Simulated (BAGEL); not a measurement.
# ScH2O2F (SMILES [OH][Sc]([OH])[F]): HF/def2-SVP (density fitting with qzvpp-jkfit)

What is the energy change on altering one bond length of ScH2O2F at HF/def2-SVP (density fitting with qzvpp-jkfit)? 

The calculation is run with BAGEL 1.2.2.

2 further runs of the same task are left out: 2 set aside as unsound or not needed.

## (1) The molecule

The species is ScH2O2F (6 atoms), meant as a singlet with charge 0. As SMILES, `[OH][Sc]([OH])[F]`. Geometry: relaxed at PBE0-D4/def2-TZVP. This is one conformer, not always the lowest.

Bond lengths: O1–Sc2 1.861 Å, Sc2–O3 1.861 Å, Sc2–F4 1.856 Å, O1–H5 0.952 Å, O3–H6 0.952 Å. Angles: O1–Sc2–O3 122.4°, O1–Sc2–F4 118.8°, O3–Sc2–F4 118.8°, Sc2–O1–H5 176.4°, Sc2–O3–H6 175.5°.

## (2) A single-point energy at HF/def2-SVP (density fitting with qzvpp-jkfit)

input.json

```json
{ "bagel" : [

{
  "title" : "molecule",
  "basis" : "svp",
  "df_basis" : "qzvpp-jkfit",
  "angstrom" : true,
  "geometry" : [
    { "atom" : "O", "xyz" : [      -0.518900,       1.317400,      -0.905600 ] },
    { "atom" : "Sc", "xyz" : [      -0.146300,      -0.379300,      -0.237400 ] },
    { "atom" : "O", "xyz" : [       0.825600,      -0.643100,       1.328000 ] },
    { "atom" : "F", "xyz" : [      -0.766100,      -1.862800,      -1.164800 ] },
    { "atom" : "H", "xyz" : [      -0.680100,       2.207800,      -1.200900 ] },
    { "atom" : "H", "xyz" : [       1.327900,      -0.704000,       2.134400 ] }
  ]
},

{ "title" : "hf", "charge" : 0 },

{ "title" : "print", "file" : "orbitals.molden", "orbitals" : true }

]}
```

Launch:

```console
$ BAGEL_NUM_THREADS=1 BAGEL input.json > input.out
```

The log of the run:

```text
* using 1 threads per process

  ===============================================================
  ===============================================================

  *** Geometry ***

  { "atom" : "O", "xyz" : [     -0.980579,      2.489525,     -1.711336 ] },
  { "atom" : "Sc", "xyz" : [     -0.276467,     -0.716773,     -0.448621 ] },
  { "atom" : "O", "xyz" : [      1.560158,     -1.215283,      2.509556 ] },
  { "atom" : "F", "xyz" : [     -1.447719,     -3.520182,     -2.201153 ] },
  { "atom" : "H", "xyz" : [     -1.285203,      4.172137,     -2.269372 ] },
  { "atom" : "H", "xyz" : [      2.509367,     -1.330367,      4.033431 ] },

  Number of auxiliary basis functions:      531

  Since a DF basis is specified, we compute 2- and 3-index integrals:
    o Being stored without compression. Storage requirement is 0.029 GB

  Number of basis functions:       83
  Number of electrons      :       48

    * METHOD: MOLECULE                             0.29

  *** RHF ***

  === Nuclear Repulsion ===
   204.9238368722

      * DIIS with orbital gradients will be used.

  === RHF iteration (svp) ===
      0      -1009.55878898          0.02966753           0.08
      1      -1009.77600124          0.02304642           0.07
      2      -1010.01583595          0.00100732           0.07
      3      -1010.01644166          0.00024842           0.07
      4      -1010.01649121          0.00004538           0.07
      5      -1010.01649358          0.00001499           0.07
      6      -1010.01649386          0.00000820           0.07
      7      -1010.01649393          0.00000228           0.07
      8      -1010.01649393          0.00000060           0.07
      9      -1010.01649393          0.00000020           0.07
     10      -1010.01649393          0.00000008           0.07
     11      -1010.01649393          0.00000002           0.07
     12      -1010.01649393          0.00000001           0.07
    * SCF iteration converged.

    * Permanent dipole moment:
           (   -0.363371,    -0.881671,    -0.543666) a.u.

    * METHOD: HF                                   1.14

    * METHOD: PRINT                                0.02

  ===============================================================
```

Wall time 1.6 s (1 thread of Arm Neoverse V1, shared host); peak memory 0.13 GiB.

## (3) The distorted shape, same level

calc.json

```json
{ "bagel": [

{
  "title": "molecule",
  "basis": "svp",
  "df_basis": "qzvpp-jkfit",
  "angstrom": true,
  "geometry": [
    { "atom": "O", "xyz": [   -1.121665,    1.390481,   -1.873289 ] },
    { "atom": "Sc", "xyz": [   -0.749065,   -0.306219,   -1.205089 ] },
    { "atom": "O", "xyz": [    0.222835,   -0.570019,    0.360311 ] },
    { "atom": "F", "xyz": [   -1.368865,   -1.789719,   -2.132489 ] },
    { "atom": "H", "xyz": [   -1.282865,    2.280881,   -2.168589 ] },
    { "atom": "H", "xyz": [    1.327900,   -0.704000,    2.134400 ] }
  ]
},
{
  "title": "hf"
},
{
  "title": "print",
  "file": "orbitals.molden",
  "orbitals": true
}

]}
```

Launch:

```console
$ BAGEL_NUM_THREADS=1 BAGEL calc.json > calc.out
```

The log of the run:

```text
* using 1 threads per process

  ===============================================================
  ===============================================================

  *** Geometry ***

  { "atom" : "O", "xyz" : [     -2.119640,      2.627628,     -3.540003 ] },
  { "atom" : "Sc", "xyz" : [     -1.415528,     -0.578670,     -2.277288 ] },
  { "atom" : "O", "xyz" : [      0.421097,     -1.077180,      0.680889 ] },
  { "atom" : "F", "xyz" : [     -2.586780,     -3.382079,     -4.029820 ] },
  { "atom" : "H", "xyz" : [     -2.424264,      4.310240,     -4.098039 ] },
  { "atom" : "H", "xyz" : [      2.509367,     -1.330367,      4.033431 ] },

  Number of auxiliary basis functions:      531

  Since a DF basis is specified, we compute 2- and 3-index integrals:
    o Being stored without compression. Storage requirement is 0.029 GB

  Number of basis functions:       83
  Number of electrons      :       48

    * METHOD: MOLECULE                             0.29

  *** RHF ***

  === Nuclear Repulsion ===
   200.8808809851

      * DIIS with orbital gradients will be used.

  === RHF iteration (svp) ===
      0      -1009.10840758          0.03177325           0.08
      1      -1008.93473171          0.03861200           0.07
      2      -1009.72650587          0.00627064           0.07
      3      -1009.74863384          0.00199688           0.07
      4      -1009.75156511          0.00054945           0.07
      5      -1009.75206515          0.00015461           0.07
      6      -1009.75209913          0.00005172           0.07
      7      -1009.75210195          0.00001572           0.07
      8      -1009.75210218          0.00000533           0.07
      9      -1009.75210222          0.00000308           0.07
     10      -1009.75210224          0.00000240           0.07
     11      -1009.75210225          0.00000178           0.07
     12      -1009.75210227          0.00000116           0.07
     13      -1009.75210228          0.00000071           0.07
     14      -1009.75210228          0.00000026           0.07
     15      -1009.75210228          0.00000011           0.07
     16      -1009.75210228          0.00000006           0.07
     17      -1009.75210228          0.00000004           0.07
     18      -1009.75210228          0.00000002           0.07
     19      -1009.75210228          0.00000001           0.07
    * SCF iteration converged.

    * Permanent dipole moment:
           (   -0.535176,    -0.862733,    -0.819390) a.u.

    * METHOD: HF                                   1.63

    * METHOD: PRINT                                0.02

  ===============================================================
```

Run time: 2.1 s. Hardware: 1 thread of Arm Neoverse V1, shared host; peak memory 0.13 GiB.

## (4) Results

Level: HF/def2-SVP (density fitting with qzvpp-jkfit).

```
                                                         quantity           value
                                        first shape: total energy  -1010.01649 Eh
                                       first shape: dipole moment          2.79 D
                                         first shape: HOMO energy       -12.82 eV
                                         first shape: LUMO energy         0.89 eV
                                       first shape: HOMO–LUMO gap        13.71 eV
                                    distorted shape: total energy  -1009.75210 Eh
                                   distorted shape: dipole moment          3.32 D
                                     distorted shape: HOMO energy       -11.35 eV
                                     distorted shape: LUMO energy        -1.47 eV
                                   distorted shape: HOMO–LUMO gap         9.87 eV
energy change with the O3–H6 bond stretched from 0.952 to 2.094 Å        7.194 eV
```

**Reading.** One bond (distorted shape) is far stretched, which a spin-restricted single reference describes badly; a broken-symmetry solution may lie lower. With the O3–H6 bond stretched from 0.952 to 2.094 Å the energy rises by 7.19 eV (694 kJ/mol). The first shape isn't relaxed at this level, so the change isn't measured from a minimum. A restricted reference can't describe the breaking bond well at this length.
